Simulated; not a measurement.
# CH3FSb: ladder of methods at one geometry

How do the methods compare on CH3FSb, in result and in cost? The task is a ladder of methods at one geometry, for CH3FSb.

All numbers are computed with an electronic-structure code, driven from Python. The levels of theory stand in the script.

## 1. The system

Bond lengths: C1–Sb2 2.119 Å, Sb2–F3 1.968 Å, C1–H4 1.093 Å, C1–H5 1.097 Å, C1–H6 1.150 Å. Angles: C1–Sb2–F3 90.1°, Sb2–C1–H4 111.4°, Sb2–C1–H5 113.9°, Sb2–C1–H6 111.6°, H4–C1–H5 105.7°, H4–C1–H6 103.9°, H5–C1–H6 109.8°.

The script holds or builds the structure itself.

## 2. Script

Input file ch3fsb.py:

```python
"""CH3FSb at several levels of theory."""

import dft as az
from ase import Atoms


def main() -> None:
    atoms = Atoms(["C", "Sb", "F", "H", "H", "H"], positions=[
        [-0.3232, 0.2678, -0.4085],
        [-0.1866, -1.2981, 1.0132],
        [1.688, -0.8161, 1.3684],
        [-1.3248, 0.3265, -0.8428],
        [0.3634, 0.1581, -1.2575],
        [-0.1746, 1.2977, 0.081],
    ])
    ch3fsb = az.Crystal.molecule_from_ase(atoms)

    base = (
        ch3fsb.calculation()
        .basis(gaussian="def2-SVP")
        .spin("collinear", total=1)
    )

    methods = ["mp2", "ccsd", "ccsd_t"]
    reports = [base.correlation(m).run(threads=1).report for m in methods]
    print(f"Hartree-Fock reference {reports[0]['reference_energy_ev'] / 27.211386246:.6f} Ha")
    best = reports[-1]["free_energy_ev"] - reports[-1]["reference_energy_ev"]
    for method, each in zip(methods, reports):
        gained = each["free_energy_ev"] - each["reference_energy_ev"]
        print(f"{method:8s} total {each['free_energy_ev'] / 27.211386246:.6f} Ha  correlation {gained:9.4f} eV  ({100 * gained / best:.1f} % of the last)")


if __name__ == "__main__":
    main()
```

## 3. The input behind the calls

The engine receives this input (first run):

```yaml
crystal:
  periodic: [false, false, false]
  atoms:
    - { symbol: C, position_ang: [-0.3232, 0.2678, -0.4085] }
    - { symbol: Sb, position_ang: [-0.1866, -1.2981, 1.0132] }
    - { symbol: F, position_ang: [1.688, -0.8161, 1.3684] }
    - { symbol: H, position_ang: [-1.3248, 0.3265, -0.8428] }
    - { symbol: H, position_ang: [0.3634, 0.1581, -1.2575] }
    - { symbol: H, position_ang: [-0.1746, 1.2977, 0.081] }
basis:
  gaussian:
    orbitals: def2-SVP
magnetization:
  spin_polarized: true
  initial_magnetization: 1.0
correlation:
  method: mp2
```

## 4. Running it

On the command line:

```
> python ch3fsb.py
```

What it wrote:

```text
Hartree-Fock reference -378.198449 Ha
mp2      total -378.629918 Ha  correlation  -11.7409 eV  (91.6 % of the last)
ccsd     total -378.658400 Ha  correlation  -12.5159 eV  (97.7 % of the last)
ccsd_t   total -378.669437 Ha  correlation  -12.8162 eV  (100.0 % of the last)
```

It took 32 s on 1 thread of Arm Neoverse V2, shared host; peak memory 0.47 GiB.

## 5. What changed from run to run

The engine's inputs for the other runs:

Run 2, against run 1:

```diff
@@ -17 +17 @@
-  method: mp2
+  method: ccsd
```

Run 3, against run 1:

```diff
@@ -17 +17 @@
-  method: mp2
+  method: ccsd_t
```

## 6. The runs side by side

The 3 runs, in the order started:

```tsv
run	method	energy (eV)	<S²>	iterations in all	CPU time (s)
1	mp2	-10303.0449	0.76	16	0.9
2	ccsd	-10303.8200	0.76	86	13
3	ccsd_t	-10304.1203	0.76	86	18
```

Correlation energies (total less mean field):

```tsv
method	correlation (eV)	share of the last	miss against the last (eV)	CPU time (s)
mp2	-11.741	91.6 %	+1.075	0.9
ccsd	-12.516	97.7 %	+0.300	13
ccsd_t	-12.816	100.0 %	+0.000	18
```

## 7. What came out

```
                    quantity       value
               runs compared           3
correlation energy, last run  -12.816 eV
```

What this shows: mp2 catches 92 % of the correlation energy of ccsd_t. In CPU time, run 3 (ccsd_t) cost about 20 times as much as run 1 (mp2). Reading the output:
- The geometry is a force-field or estimated start, not a minimum of this method, and the basis set is short of its limit. A lower total doesn't mark the better method: functionals have no common bound, and MP2 and coupled cluster aren't variational.
- def2 sets replace the cores of elements past krypton by effective core potentials.
- The species is open-shell (spin multiplicity 2).
- Inner cores stay frozen; a filled d shell under the valence of the heavier atoms is correlated with it.
